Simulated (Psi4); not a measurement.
# CH6B2O (SMILES BB(C)O) at M06-L/6-31G(d) (spherical functions, ints tolerance 1e-12, sweep point 6)

Aim: the vertical ionisation energy of CH6B2O at M06-L/6-31G* (spherical functions, ints tolerance 1e-12, sweep point 6), from 2 runs. 

The calculation is run with Psi4 1.11.

4 further runs of the same task are left out: 4 set aside as unsound or not needed. Runs told in other sessions of the task aren't counted.

## 1. The system as given

CH6B2O: 10 atoms, total charge 0, spin state singlet. As SMILES, `BB(C)O`. The coordinates come from a PBE0-D4/def2-TZVP relaxation. This is one conformer, not always the lowest.

Bond lengths: B1–B2 1.681 Å, B2–C3 1.575 Å, B2–O4 1.367 Å, B1–H5 1.201 Å, B1–H6 1.200 Å, C3–H7 1.093 Å, C3–H8 1.094 Å, C3–H9 1.097 Å, O4–H10 0.959 Å. Some angles: B1–B2–C3 118.7°, B1–B2–O4 125.5°, C3–B2–O4 115.8°, B2–B1–H5 121.9°, B2–B1–H6 122.5°, B2–C3–H7 113.8°, B2–C3–H8 111.5°, B2–C3–H9 108.5°, B2–O4–H10 114.4°, H5–B1–H6 115.4°.

## 2. A single-point energy at M06-L/6-31G(d) (spherical functions, ints tolerance 1e-12, sweep point 6)

job.dat

```
memory 1.6 GB

molecule {
  B     -2.18716902     1.56242556    -1.17559862
  B      0.54688674     0.08673843    -0.51211578
  C      0.71299367    -1.57735440     1.95057531
  O      2.70722165     0.22260974    -1.92355222
  H     -3.79910540     0.58978352    -2.44190410
  H     -2.72196151     3.58840094    -0.30651358
  H     -1.03273533    -2.59081452     2.39220430
  H      2.26842724    -2.93379981     1.84380578
  H      1.08224615    -0.32975721     3.56534628
  H      2.58004308     1.28463582    -3.38695613
  units au
  symmetry c1
}

set {
  basis                6-31G*
  puream               true
  scf_type             direct
  dft_radial_points    99
  dft_spherical_points 590
  ints_tolerance       1e-12
  maxiter              60
}

energy('m06-l')
```

Command:

```console
psi4 -n 1 job.dat job.out
```

job.out:

```text
[...]
  Running in c1 symmetry.
[...]
  Nuclear repulsion =   97.142584370035763
[...]
  Multiplicity = 1
[...]
  Nalpha       = 15
  Nbeta        = 15
[...]
    Number of basis functions: 68
[...]
   @DF-RKS iter   1:  -166.31727424253859   -5.15498e-01   1.17210e-02 ADIIS/DIIS
[...]
   @RKS iter  12:  -166.62260914895091   -1.85733e-09   9.44095e-07 DIIS
[...]
    Orbital Energies [Eh]
    ---------------------
    Doubly Occupied:
       1A    -18.994012     2A    -10.021173     3A     -6.635952
       4A     -6.635095     5A     -0.998540     6A     -0.656791
       7A     -0.512709     8A     -0.473488     9A     -0.371681
      10A     -0.364712    11A     -0.348770    12A     -0.329831
      13A     -0.318400    14A     -0.300346    15A     -0.232330
[...]
  @RKS Final Energy:  -166.62260914895091
   => Energetics <=
    Nuclear Repulsion Energy =             97.1425843700357632
    One-Electron Energy =                -417.1962551124483412
    Two-Electron Energy =                 177.8558248180969770
    DFT Exchange-Correlation Energy =     -24.4247632246353099
    Empirical Dispersion Energy =           0.0000000000000000
    VV10 Nonlocal Energy =                  0.0000000000000000
    Total Energy =                       -166.6226091489509145
[...]
 Multipole Moments:
 ------------------------------------------------------------------------------------
     Multipole            Electronic (a.u.)      Nuclear  (a.u.)        Total (a.u.)
 ------------------------------------------------------------------------------------
 L = 1.  Multiply by 2.5417464519 to convert [e a0] to [Debye]
 Dipole X            :          1.1170216           -1.1006467            0.0163748
 Dipole Y            :          1.3705953           -1.1100459            0.2605495
 Dipole Z            :         -2.8498225            2.5257598           -0.3240627
 Magnitude           :                                                    0.4161379
[...]
```

Run time: 24 s. Hardware: 1 thread of AMD EPYC 9R45 (Zen 5), shared host; peak memory 1.1 GiB.

## 3. The doublet cation at the same level

job.inp

```
memory 1600 MB

molecule {
  1 2
  B     -2.18716902     1.56242556    -1.17559862
  B      0.54688674     0.08673843    -0.51211578
  C      0.71299367    -1.57735440     1.95057531
  O      2.70722165     0.22260974    -1.92355222
  H     -3.79910540     0.58978352    -2.44190410
  H     -2.72196151     3.58840094    -0.30651358
  H     -1.03273533    -2.59081452     2.39220430
  H      2.26842724    -2.93379981     1.84380578
  H      1.08224615    -0.32975721     3.56534628
  H      2.58004308     1.28463582    -3.38695613
  units bohr
  symmetry c1
}

set globals {
  reference            uks
  puream               true
  scf_type             direct
  dft_radial_points    99
  dft_spherical_points 590
  ints_tolerance       1e-12
  maxiter              100
}

E, wfn = energy("m06-l/6-31G*", return_wfn=True)
```

Command:

```console
psi4 job.inp job.out -n 1
```

job.out:

```text
[...]
  Running in c1 symmetry.
[...]
  Nuclear repulsion =   97.142584370035763
[...]
  Multiplicity = 2
[...]
  Nalpha       = 15
  Nbeta        = 14
[...]
    Number of basis functions: 68
[...]
   @DF-UKS iter   1:  -166.05624633122176   -2.54470e-01   9.98304e-03 DIIS/ADIIS
[...]
   @UKS iter  12:  -166.26646880461166   -7.30719e-08   9.82663e-07 DIIS
[...]
   @S^2 Observed:                7.530447538E-01
[...]
    Orbital Energies [Eh]
    ---------------------
    Alpha Occupied:
       1A    -19.267896     2A    -10.273872     3A     -6.941293
       4A     -6.929203     5A     -1.264251     6A     -0.908384
       7A     -0.771803     8A     -0.750112     9A     -0.634752
      10A     -0.609791    11A     -0.604321    12A     -0.576202
      13A     -0.563138    14A     -0.549980    15A     -0.523564
    Alpha Virtual:
      16A     -0.322879    17A     -0.262691    18A     -0.122171
      19A     -0.062669    20A     -0.048438    21A     -0.046759
      22A     -0.034850    23A     -0.011964    24A      0.015184
      25A      0.046410    26A      0.084640    27A      0.208592
[...]
  @UKS Final Energy:  -166.26646880461166
   => Energetics <=
    Nuclear Repulsion Energy =             97.1425843700357632
    One-Electron Energy =                -409.4517745248293750
    Two-Electron Energy =                 170.0929853408682959
    DFT Exchange-Correlation Energy =     -24.0502639906863429
    Empirical Dispersion Energy =           0.0000000000000000
    VV10 Nonlocal Energy =                  0.0000000000000000
    Total Energy =                       -166.2664688046116623
  UHF NO Occupations:
  HONO-2 :   13  A 1.9997260
  HONO-1 :   14  A 1.9991243
[...]
 Multipole Moments:
 ------------------------------------------------------------------------------------
     Multipole            Electronic (a.u.)      Nuclear  (a.u.)        Total (a.u.)
 ------------------------------------------------------------------------------------
 L = 1.  Multiply by 2.5417464519 to convert [e a0] to [Debye]
 Dipole X            :          0.3716231           -1.1006467           -0.7290236
 Dipole Y            :          1.5948298           -1.1100459            0.4847840
 Dipole Z            :         -2.7565588            2.5257598           -0.2307990
 Magnitude           :                                                    0.9054055
[...]
```

Wall time 38 s (1 thread of AMD EPYC 9R45 (Zen 5), shared host); peak memory 1.1 GiB.

## 4. What came out

At M06-L/6-31G* (spherical functions, ints tolerance 1e-12, sweep point 6):

| quantity | value |
| --- | --- |
| singlet CH6B2O: total energy | -166.62261 Eh |
| singlet CH6B2O: dipole moment | 1.06 D |
| singlet CH6B2O: HOMO energy | -6.32 eV |
| singlet CH6B2O: LUMO energy | -1.91 eV |
| singlet CH6B2O: HOMO–LUMO gap | 4.42 eV |
| doublet cation: total energy | -166.26647 Eh |
| doublet cation: HOMO energy (highest over α and β) | -14.25 eV |
| doublet cation: LUMO energy (lowest over α and β) | -12.92 eV |
| doublet cation: ⟨S²⟩ | 0.753 |
| vertical ionisation energy (to the doublet cation) | 9.691 eV |

Removing an electron at fixed nuclei costs 9.69 eV (223 kcal/mol). The negative HOMO energy of the first species, 6.32 eV, lies 3.37 eV below that difference.
